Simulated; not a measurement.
# interstitial F in Si: molecular dynamics, part 2 of 2

Aim: see whether the interstitial stays in its void or moves on. The start is relaxed first. Runs: 130 steps of 2 fs at constant energy, with velocities drawn for 2400 K; 210 steps of 2 fs at constant energy, with velocities drawn for 1680 K. The host cell (diamond) has 16 atoms, cell charge -1; the extra atom is the last.

DFT PBE, plane waves, PAW, scalar-relativistic, no spin polarisation.

**6. Frames from the trajectory**

Positions (Å) and forces (eV/Å):

```xyz
17
Lattice="0.000 5.430 5.430 5.430 0.000 5.430 5.430 5.430 0.000" Properties=species:S:1:pos:R:3:forces:R:3 pbc="T T T" time_fs=44.0 T=1309 dE=2.2708
Si    0.124    0.034    0.189    0.354    0.952   -1.150
Si    1.604    1.548    1.230   -0.830    0.056   -0.021
Si    2.763    2.736   -0.382    0.170    1.250    1.463
Si    4.347    3.998    1.364   -2.106   -1.385   -1.312
Si    2.798    0.101    2.524   -0.256   -1.269    1.775
Si    3.958    1.229    4.299    0.675    0.035   -0.963
Si    5.267    2.733    2.966    0.948   -0.708    1.272
Si    6.718    4.177    4.101   -0.181    1.001   -0.817
Si    0.011    2.585    2.685   -0.124    0.005   -0.183
Si    1.228    4.072    4.037    0.518   -0.121   -0.012
Si    2.652    5.149    2.479   -0.224    0.642    0.505
Si    3.867    6.603    3.819    1.232   -0.499    0.206
Si    2.716    2.812    5.358   -0.793   -0.381    1.417
Si    4.133    3.993    6.788    0.248    0.918   -0.718
Si    5.354    5.590    5.454    0.790   -0.443    0.640
Si    6.908    7.000    7.136   -0.463   -0.778   -1.787
F     5.256    8.037    5.789    0.041    0.726   -0.315
17
Lattice="0.000 5.430 5.430 5.430 0.000 5.430 5.430 5.430 0.000" Properties=species:S:1:pos:R:3:forces:R:3 pbc="T T T" time_fs=86.0 T=781 dE=3.3638
Si    0.233    0.100    0.073   -1.004   -0.689    0.498
Si    1.606    1.600    1.265    0.251   -0.412   -0.633
Si    2.678    2.941   -0.559    0.307   -0.866    1.259
Si    4.178    3.851    1.278    0.873    0.227   -0.774
Si    2.811   -0.108    2.621   -0.108    2.232    0.220
Si    3.975    1.260    4.309   -0.346   -0.108    0.352
Si    5.493    2.683    3.310   -0.973   -0.300   -2.335
Si    6.563    4.510    3.990    1.282   -0.773   -0.180
Si   -0.074    2.570    2.606    1.174    0.660    0.252
Si    1.328    3.991    4.036   -0.785   -0.176    0.003
Si    2.573    5.125    2.459    0.926    0.449    0.714
Si    4.141    6.425    3.827   -1.377    0.677    0.122
Si    2.510    2.738    5.644    2.208    0.666   -1.585
Si    4.242    4.154    6.670   -1.523   -2.265    0.835
Si    5.527    5.612    5.627   -1.154    0.148   -1.800
Si    6.721    6.853    6.957    0.243    0.573    2.695
F     5.168    8.122    5.692    0.005   -0.043    0.357
17
Lattice="0.000 5.430 5.430 5.430 0.000 5.430 5.430 5.430 0.000" Properties=species:S:1:pos:R:3:forces:R:3 pbc="T T T" time_fs=130.0 T=1060 dE=2.7835
Si    0.045   -0.103    0.129    0.752    1.259   -1.318
Si    1.521    1.427    1.077   -0.872    0.247    0.710
Si    2.703    2.821   -0.282   -0.639    0.794   -0.052
Si    4.163    3.887    1.169   -1.678   -0.053    0.388
Si    2.927    0.432    2.561   -0.292   -3.004    0.518
Si    4.035    1.326    4.351    1.094    0.443   -1.007
Si    5.204    2.774    2.763    1.976   -0.667    2.535
Si    6.826    4.282    3.969   -1.521    1.121   -0.513
Si    0.193    2.624    2.628   -1.500   -0.374   -0.352
Si    1.307    3.973    4.103    1.143    0.349    0.146
Si    2.830    5.221    2.729   -0.713   -0.431   -0.291
Si    3.909    6.832    3.897    2.295   -1.153    0.157
Si    2.686    2.670    5.523   -1.656   -0.386    1.051
Si    4.001    3.891    6.871    1.306    2.122    0.129
Si    5.296    5.558    5.524    0.485   -0.720   -0.035
Si    6.776    6.731    7.233   -0.432   -0.166   -2.055
F     5.295    8.059    5.497    0.253    0.621   -0.013
17
Lattice="0.000 5.430 5.430 5.430 0.000 5.430 5.430 5.430 0.000" Properties=species:S:1:pos:R:3:forces:R:3 pbc="T T T" time_fs=174.0 T=1042 dE=2.8220
Si   -0.042   -0.077   -0.179    0.301   -0.037    0.880
Si    1.247    1.357    1.263    0.327   -0.787   -0.506
Si    2.436    2.809   -0.143    1.290   -0.530    0.003
Si    3.843    4.117    1.262    1.713   -0.625   -0.353
Si    2.744    0.041    2.744    0.535    2.312   -0.478
Si    4.209    1.560    4.122   -1.421   -0.712    0.603
Si    5.692    2.687    2.813   -2.276   -0.563   -2.225
Si    6.615    4.331    3.908    2.146   -1.291    0.126
Si    0.091    2.750    2.643    0.372   -0.210    1.051
Si    1.591    3.946    4.133   -1.234    0.170    0.227
Si    2.829    5.388    2.822   -0.276    0.169   -0.005
Si    4.234    6.787    4.106   -1.543    1.771   -0.477
Si    2.627    2.583    5.779    1.668    0.649   -1.744
Si    4.113    4.126    6.881   -0.994   -1.287    0.154
Si    5.361    5.279    5.380   -1.073    1.092    0.989
Si    6.694    6.479    6.801    0.832    0.779    1.550
F     5.498    8.331    5.360   -0.368   -0.901    0.205
17
Lattice="0.000 5.430 5.430 5.430 0.000 5.430 5.430 5.430 0.000" Properties=species:S:1:pos:R:3:forces:R:3 pbc="T T T" time_fs=216.0 T=1418 dE=2.0412
Si   -0.071   -0.012   -0.147   -0.202    0.097   -0.376
Si    1.155    1.242    1.324    0.218    1.336    0.112
Si    2.627    2.663    0.113   -1.194    1.261    1.141
Si    4.080    4.152    1.314   -1.129    0.112    0.770
Si    2.644    0.223    2.724   -0.194   -2.227    0.356
Si    4.103    1.517    3.918    0.130   -0.800    1.012
Si    5.368    2.614    2.463    2.478    0.690   -0.013
Si    6.878    3.901    3.974   -1.650    1.081    0.014
Si    0.092    2.755    2.830   -0.010    0.471   -1.041
Si    1.492    4.075    4.193    0.491   -0.305   -0.257
Si    2.789    5.535    2.879    0.387   -0.330   -0.606
Si    3.982    7.157    4.136    1.675   -3.107   -0.284
Si    2.909    2.614    5.516   -0.825    1.000    0.320
Si    4.032    4.083    6.994    0.362    0.175   -0.549
Si    5.295    5.297    5.451    0.712    0.016   -1.150
Si    6.930    6.556    6.665   -1.174    0.190    0.525
F     5.465    8.020    5.348   -0.075    0.342    0.026
17
Lattice="0.000 5.430 5.430 5.430 0.000 5.430 5.430 5.430 0.000" Properties=species:S:1:pos:R:3:forces:R:3 pbc="T T T" time_fs=260.0 T=1323 dE=2.2389
Si   -0.100    0.073   -0.060    1.099    0.183   -0.094
Si    1.222    1.444    1.427   -0.384   -1.388    0.363
Si    2.623    2.784    0.302    1.280   -0.204   -1.157
Si    4.011    4.370    1.437    1.423   -2.553   -0.123
Si    2.460   -0.211    2.753    0.891    1.143   -0.584
Si    4.040    1.251    3.874   -0.066    1.111   -0.186
Si    5.765    2.588    2.533   -3.781    0.541    0.314
Si    6.664    3.783    4.152    1.689   -0.240    0.098
Si    0.042    2.880    2.774   -1.403   -1.184    0.059
Si    1.439    4.142    4.050   -0.231    0.730    0.810
Si    2.756    5.587    2.774   -0.837    0.271    0.524
Si    4.039    6.785    4.233    0.788    1.870    0.203
Si    2.878    2.859    5.371   -0.209   -1.669   -0.534
Si    4.135    4.158    6.780   -0.300   -0.047    0.619
Si    5.505    5.259    5.279   -0.945    1.601    1.121
Si    6.910    6.701    6.637    0.975   -0.310   -1.596
F     5.339    7.900    5.390    0.012    0.143    0.164
```

On run 1: The temperature starts at 2400 K and averages 1172 K in the second half, where it ranges from 701 to 1556 K. About half is expected from a start at a minimum: kinetic energy passes into potential energy until both shares match. The total energy strays from its start by at most 1.40 meV/atom, 1.0 % of the mean kinetic energy, which is good for a step of 2 fs. The farthest move is 0.65 Å, against a mean nearest distance of 2.3 Å at the start: no atom has changed site so far. The interstitial F17 strays up to 0.54 Å from where this run began and ends 0.27 Å from it (the host's drift taken out), so it has kept its site.

**7. Run 2**

210 steps of 2 fs at constant energy, with velocities drawn for 1680 K, starting from the last frame of an earlier run, with new velocities.

input.yaml

```yaml
crystal:
  lattice:
    - [0.0, 5.43, 5.43]
    - [5.43, 0.0, 5.43]
    - [5.43, 5.43, 0.0]
  atoms:
    - { symbol: Si, position: [0.010385, -0.02144678, 0.00307084] }
    - { symbol: Si, position: [0.15189987, 0.11098803, 0.11408506] }
    - { symbol: Si, position: [0.04265749, 0.01292427, 0.47014925] }
    - { symbol: Si, position: [0.16534315, 0.09930056, 0.63942939] }
    - { symbol: Si, position: [0.00751299, 0.49940383, -0.04629652] }
    - { symbol: Si, position: [0.10001402, 0.61352311, 0.13042457] }
    - { symbol: Si, position: [-0.05933299, 0.52573667, 0.53602006] }
    - { symbol: Si, position: [0.11706945, 0.64756343, 0.57969844] }
    - { symbol: Si, position: [0.51673854, -0.00593135, 0.01360095] }
    - { symbol: Si, position: [0.62191037, 0.1240192, 0.14096925] }
    - { symbol: Si, position: [0.51606222, -0.00519815, 0.51278251] }
    - { symbol: Si, position: [0.64260832, 0.13699453, 0.60683183] }
    - { symbol: Si, position: [0.49280307, 0.49635617, 0.03368785] }
    - { symbol: Si, position: [0.62639644, 0.62225379, 0.13933656] }
    - { symbol: Si, position: [0.46336008, 0.50874743, 0.5051049] }
    - { symbol: Si, position: [0.59191398, 0.63043192, 0.64211288] }
    - { symbol: F, position: [0.73219945, 0.26050301, 0.72270623] }
total_charge: -1
basis:
  ecutwfc: 420.0
kpoints:
  mp_grid: { grid: [2, 2, 2] }
hamiltonian:
  xc: pbe
scf:
  occupations: { method: fermi_dirac, width: 0.05 }
  lower_state_search: "off"
md:
  timestep: 2
  n_steps: 210
  ensemble: nve
  temperature: 1680.0
  initial_velocities: maxwell_boltzmann
  seed: 522064
```

Started as:

```console
$ dft run input.yaml --threads 1 --pin off --max-ram 3072MiB --backend cpu --events-out ev --progress --plain --runs-dir out
```

Output, cut to the lines that bear on the results:

```text
Warning: md: disabling space-group detection — thermal motion breaks the input geometry's symmetry, so no spatial operation reduces the k-mesh or symmetrises the density; time reversal is kept, so that k and −k are solved as one point where they differ and the mesh holds both, and exact [...]
Warning: RAYON_NUM_THREADS=1 ignored (pool sized by the plan → 1); use --threads N
[...]
Pseudopotentials: kind: paw
Pseudopotential: Si, paw, valence charge 4, recommended cutoff 420 eV (normal), Si.paw
Pseudopotential: F, paw, valence charge 7, recommended cutoff 420 eV (normal), F.paw
[...]
md step    10: t =    20.00 fs  T =  1250.9 K  F+E_penalty+E_count = -10968.66949114 eV  E_kin = 2.586974 eV  conserved = -10966.08251729 eV  (8 SCF iters)
[...]
md step    15: t =    30.00 fs  T =  1307.5 K  F+E_penalty+E_count = -10968.78664278 eV  E_kin = 2.704059 eV  conserved = -10966.08258398 eV  (5 SCF iters)
[...]
md step    20: t =    40.00 fs  T =  1275.1 K  F+E_penalty+E_count = -10968.71960669 eV  E_kin = 2.637209 eV  conserved = -10966.08239729 eV  (8 SCF iters)
md step    21: t =    42.00 fs  T =  1272.2 K  F+E_penalty+E_count = -10968.71441069 eV  E_kin = 2.631151 eV  conserved = -10966.08326001 eV  (5 SCF iters)
```

**8. The log goes on: dynamics from the last frame of the run before**

Output, continued, cut to the lines that bear on the results:

```text
md step    22: t =    44.00 fs  T =  1261.8 K  F+E_penalty+E_count = -10968.69392540 eV  E_kin = 2.609620 eV  conserved = -10966.08430547 eV  (4 SCF iters)
[...]
md step    38: t =    76.00 fs  T =  1276.2 K  F+E_penalty+E_count = -10968.72387439 eV  E_kin = 2.639354 eV  conserved = -10966.08452069 eV  (4 SCF iters)
[...]
  atom   4  Si    -1.81249195    -0.56788154    -0.42502538
  atom   5  Si     0.88999715     0.85295136     0.00171990
  atom   6  Si     0.83747515    -1.28189801    -1.78715081
  atom   7  Si     0.99263397    -0.62786426    -0.34347620
  atom   8  Si     0.20594781    -0.87882918     0.16334312
[...]
--- MD trajectory: 210 steps, t = 0.0 → 420.0 fs ---
  final state: T = 1506.5 K   F+E_penalty+E_count = -10969.20035381 eV   E_kin = 3.115696 eV
  conserved energy: peak-to-peak 1.238e-2 eV (7.282e-4 eV/atom) over 420.0 fs
```

Wall time 18 min (1 thread of Arm Neoverse V2, shared host); peak memory 0.74 GiB.

**9. What the atoms did**

One step in 16; energies are changes from step 0; msd is the mean square displacement from the start, the centre of mass held:

```tsv
time (fs)	T (K)	potential energy change (meV/atom)	total energy change (meV/atom)	msd F (Å²)	msd Si (Å²)
0.0	1680	0.0	0.00	0.000	0.000
32.0	1296	46.9	0.19	0.117	0.077
64.0	1030	79.3	0.19	0.227	0.139
96.0	1261	51.0	0.05	0.345	0.139
128.0	1734	-6.7	-0.14	0.350	0.167
160.0	1533	18.0	0.13	0.120	0.207
192.0	1067	74.9	0.27	0.206	0.259
224.0	1179	61.2	0.23	0.201	0.251
256.0	1431	30.4	0.16	0.282	0.200
288.0	1222	56.0	0.21	0.312	0.180
320.0	1209	57.5	0.27	0.083	0.151
352.0	1373	37.5	0.13	0.172	0.094
384.0	1309	45.4	0.23	0.168	0.086
416.0	1596	10.2	0.03	0.188	0.150
420.0	1507	21.1	0.03	0.201	0.164
```

time (fs), T (K) and a bar:
```
      0.0       1680 ############################
     18.0       1220 ##########
     36.0       1279 ############
     54.0        964 
     74.0       1316 ##############
     92.0       1214 ##########
    110.0       1220 ##########
    128.0       1734 ##############################
    146.0       1283 ############
    164.0       1543 #######################
    182.0       1066 ####
    200.0       1288 #############
    220.0       1204 #########
    238.0       1448 ###################
    256.0       1431 ##################
    274.0       1416 ##################
    292.0       1123 ######
    310.0       1084 #####
    328.0       1483 ####################
    346.0       1100 #####
    366.0       1708 #############################
    384.0       1309 #############
    402.0       1456 ###################
    420.0       1507 #####################
```

Pair distribution over the second half of the run:

```tsv
r (Å)	g Si–Si	g Si–F
0.68	0.00	0.00
0.84	0.00	0.00
1.00	0.00	0.00
1.16	0.00	0.00
1.32	0.00	0.00
1.48	0.00	0.00
1.64	0.00	0.13
1.80	0.00	0.75
1.96	0.01	0.98
2.12	0.53	1.07
2.28	3.15	2.33
2.44	3.10	2.01
2.60	0.66	2.30
2.76	0.08	2.53
2.92	0.02	2.09
3.08	0.00	1.43
```

First peaks of g(r) (not always the tallest), and, where a minimum follows, the mean number of second-named atoms round a first-named one up to the next minimum:

```tsv
pair	peak (Å)	height	minimum (Å)	neighbours
Si–Si	2.36	3.8	-	-
Si–F	2.36	2.5	-	-
```

Maxima of the velocity power spectrum (cm⁻¹, relative height; resolution about 160 cm⁻¹): 120 (65), 400 (100).

**10. Frames from the trajectory**

Extended XYZ, with forces in eV/Å:

```xyz
17
Lattice="0.000 5.430 5.430 5.430 0.000 5.430 5.430 5.430 0.000" Properties=species:S:1:pos:R:3:forces:R:3 pbc="T T T" time_fs=70.0 T=1302 dE=0.7786
Si    0.110    0.051    0.183    2.146    0.051   -0.110
Si    1.539    1.524    1.458   -0.197   -1.099    0.853
Si    2.572    3.246    0.309    0.578   -1.012   -1.271
Si    4.252    4.324    1.649    0.038   -2.011   -0.433
Si    2.865   -0.107    2.930   -1.561    0.150   -0.657
Si    4.365    1.237    4.176   -1.526    1.216   -1.194
Si    5.510    2.302    2.394    0.061    1.133    1.022
Si    6.483    3.932    3.998    1.192    0.096   -0.322
Si   -0.134    2.630    2.717    0.790    1.074   -1.124
Si    1.247    4.243    3.840    0.445   -0.180    0.688
Si    2.856    5.678    2.760   -1.353   -0.608    0.677
Si    3.924    7.079    4.183   -0.112   -0.317    2.386
Si    2.678    2.708    5.053   -0.309   -1.149    0.442
Si    3.803    3.871    6.731    0.102   -0.407    0.891
Si    5.157    5.158    5.479    0.127    1.552   -1.279
Si    6.928    6.342    6.504    0.092    1.614   -0.865
F     5.689    8.249    5.323   -0.515   -0.102    0.296
17
Lattice="0.000 5.430 5.430 5.430 0.000 5.430 5.430 5.430 0.000" Properties=species:S:1:pos:R:3:forces:R:3 pbc="T T T" time_fs=140.0 T=1247 dE=0.9027
Si    0.258    0.116    0.145    1.040   -1.072    0.458
Si    1.510    1.575    1.438   -0.914   -1.110    1.333
Si    2.630    2.854    0.081    0.881    0.641   -1.726
Si    4.359    3.970    1.243   -1.550    0.507    0.927
Si    2.994    0.041    2.636   -2.114   -0.347    0.039
Si    4.274    1.104    4.169   -0.442    0.934   -0.120
Si    5.328    2.710    2.978    1.520    1.051   -0.664
Si    6.856    4.301    4.180   -0.302   -0.909   -1.014
Si   -0.108    2.728    2.757    2.261    2.734   -2.709
Si    1.440    3.960    4.129   -0.397    1.439   -1.243
Si    2.728    5.435    2.662   -0.338   -1.284   -0.695
Si    4.008    6.897    3.776   -2.265   -2.286    3.861
Si    2.671    2.407    5.230   -0.650   -0.515    1.723
Si    3.833    4.031    6.489    0.372   -1.930    1.403
Si    5.260    5.337    5.457    0.535    2.275   -1.514
Si    6.552    6.695    6.912    0.819    0.142   -0.291
F     5.038    8.331    5.438    1.545   -0.270    0.230
17
Lattice="0.000 5.430 5.430 5.430 0.000 5.430 5.430 5.430 0.000" Properties=species:S:1:pos:R:3:forces:R:3 pbc="T T T" time_fs=210.0 T=1326 dE=0.7350
Si    0.026   -0.055   -0.167   -0.296    0.667    0.708
Si    1.343    1.437    1.227   -1.726   -0.638    1.212
Si    2.592    2.495   -0.290    0.946    1.221   -0.084
Si    4.164    3.730    1.031   -0.870    1.296    0.029
Si    2.722    0.033    2.506    0.154    1.085    0.953
Si    3.973    1.486    4.119    0.307   -1.388   -0.405
Si    5.220    3.033    2.942    1.031   -0.505    0.642
Si    6.884    4.314    4.154   -0.076   -1.026   -1.049
Si    0.019    2.776    2.911    0.202    0.301   -1.965
Si    1.622    3.877    4.383   -2.040    1.524   -2.509
Si    2.546    5.112    2.618    0.762   -0.361   -0.652
Si    3.910    6.601    3.730    1.170    0.117    0.880
Si    2.785    2.638    5.710    1.216   -1.119    1.932
Si    4.184    4.345    6.560    0.334   -2.030    1.588
Si    5.589    5.685    5.417   -0.728    0.276   -0.440
Si    6.634    6.848    7.199    0.717   -0.015   -0.197
F     5.602    8.047    5.785   -1.102    0.597   -0.642
17
Lattice="0.000 5.430 5.430 5.430 0.000 5.430 5.430 5.430 0.000" Properties=species:S:1:pos:R:3:forces:R:3 pbc="T T T" time_fs=280.0 T=1416 dE=0.5474
Si   -0.304   -0.088   -0.183    0.019    0.913   -0.064
Si    1.322    1.206    0.934   -2.118   -0.541    1.670
Si    2.632    2.518   -0.216    0.516    2.118   -0.227
Si    3.944    3.890    1.337   -0.236    0.370   -1.148
Si    2.435    0.151    2.688    1.897    1.116    0.348
Si    3.896    1.711    4.198   -0.142   -1.009   -0.683
Si    5.423    2.606    2.511   -0.023   -0.407    1.481
Si    6.697    4.064    3.913    0.020   -1.329    0.349
Si    0.199    2.516    2.673   -0.206    0.487    0.051
Si    1.394    4.098    4.106   -1.143   -0.716    0.029
Si    2.819    5.294    2.814    1.186   -0.510    0.736
Si    4.180    6.629    4.199    1.257    0.085   -1.153
Si    2.658    3.030    5.795    1.587    0.204   -0.218
Si    4.368    4.468    7.276   -0.500   -1.740   -0.880
Si    5.735    5.409    5.555   -1.797   -0.532   -0.586
Si    7.087    6.605    6.875   -0.653    2.303   -0.055
F     5.201    8.411    5.157    0.336   -0.811    0.349
17
Lattice="0.000 5.430 5.430 5.430 0.000 5.430 5.430 5.430 0.000" Properties=species:S:1:pos:R:3:forces:R:3 pbc="T T T" time_fs=350.0 T=1248 dE=0.8978
Si   -0.252    0.068   -0.039    0.848    0.090   -0.414
Si    1.441    1.165    1.182   -1.843    0.017    0.888
Si    2.691    2.575    0.036    1.152    2.144   -1.086
Si    4.047    4.180    1.452   -1.105   -1.153   -0.203
Si    2.419   -0.028    2.876    2.812    0.885   -0.597
Si    3.918    1.568    4.147    0.651   -1.390   -2.016
Si    5.373    2.600    2.523    0.839   -0.542    0.744
Si    6.668    3.933    3.981   -0.722   -2.028    1.520
Si    0.091    2.713    2.535    2.259   -2.743    2.199
Si    1.188    4.357    3.862    0.441   -0.622    0.392
Si    2.800    5.623    2.762    1.467   -0.206    1.493
Si    4.374    6.879    4.301   -0.062   -0.630   -0.672
Si    2.642    2.951    5.231   -0.120    1.435    2.000
Si    4.073    3.939    7.130   -2.998    3.036   -3.429
Si    5.537    5.185    5.539   -0.351    0.566    0.973
Si    7.146    6.762    6.672   -2.287    0.449   -0.764
F     5.685    7.879    5.577   -0.980    0.693   -1.026
17
Lattice="0.000 5.430 5.430 5.430 0.000 5.430 5.430 5.430 0.000" Properties=species:S:1:pos:R:3:forces:R:3 pbc="T T T" time_fs=420.0 T=1507 dE=0.3594
Si    0.132    0.024    0.068    1.745    0.384    0.336
Si    1.451    1.459    1.623   -1.558   -0.919   -0.176
Si    2.867    2.538    0.285    0.359    1.481   -0.933
Si    4.263    4.234    1.493   -1.812   -0.568   -0.425
Si    2.578   -0.344    2.694    0.890    0.853    0.002
Si    4.202    1.073    3.997    0.838   -1.282   -1.787
Si    5.349    2.873    3.004    0.993   -0.628   -0.344
Si    6.847    4.032    4.411    0.206   -0.879    0.163
Si   -0.104    2.998    2.620    0.234   -0.988    0.143
Si    1.533    4.153    3.969   -0.841    0.097   -0.190
Si    2.651    5.614    2.526    1.178    0.026    0.999
Si    4.147    6.846    4.017   -0.863    0.389   -0.522
Si    2.651    2.228    4.907   -1.966    2.703    2.313
Si    3.782    3.847    6.458    0.711    0.578   -0.196
Si    5.395    5.505    5.412   -0.321   -0.256    1.164
Si    6.702    7.078    6.804   -0.686   -0.880   -0.788
F     5.254    8.338    5.432    0.895   -0.111    0.242
```

Reading of run 2. The temperature starts at 1680 K and averages 1362 K in the second half, where it ranges from 1045 to 1775 K. The total energy strays from its start by at most 0.54 meV/atom, 0.3 % of the mean kinetic energy, which is good for a step of 2 fs. The farthest move is 0.84 Å against a mean nearest distance of 2.2 Å: a large displacement, and the run is too short to tell whether atoms leave their places. The interstitial F17 strays up to 0.64 Å from where this run began and ends 0.47 Å from it (the host's drift taken out), so it has kept its site.

**11. Results**

The summary covers parts 1 to 2.

| quantity | value |
| --- | --- |
| relaxation of the start | 1 moves, 0.022 eV lower |
| run 1: length | 130 steps of 2 fs |
| run 1: temperature, first and last step | 2400 and 1323 K |
| run 1: temperature, second half | mean 1172 K, from 701 to 1556 K |
| run 1: potential energy, second half | +150 meV/atom from this run's first step |
| run 1: largest change of the total energy | 1.40 meV/atom |
| run 1: mean square displacement, second half | Si 0.058, F 0.036 Å² |
| run 2: length | 210 steps of 2 fs |
| run 2: temperature, first and last step | 1680 and 1507 K |
| run 2: temperature, second half | mean 1362 K, from 1045 to 1775 K |
| run 2: potential energy, second half | +39 meV/atom from this run's first step |
| run 2: largest change of the total energy | 0.54 meV/atom |
| run 2: mean square displacement, second half | F 0.201, Si 0.157 Å² |

Mean temperatures of the second halves: 1172 K, 1362 K. In the last run: the interstitial F17 strays up to 0.64 Å from where this run began and ends 0.47 Å from it (the host's drift taken out), so it has kept its site. Averages from a run of 420 fs with 17 atoms are rough. The charged cell sits in a uniform background, with no correction for images.
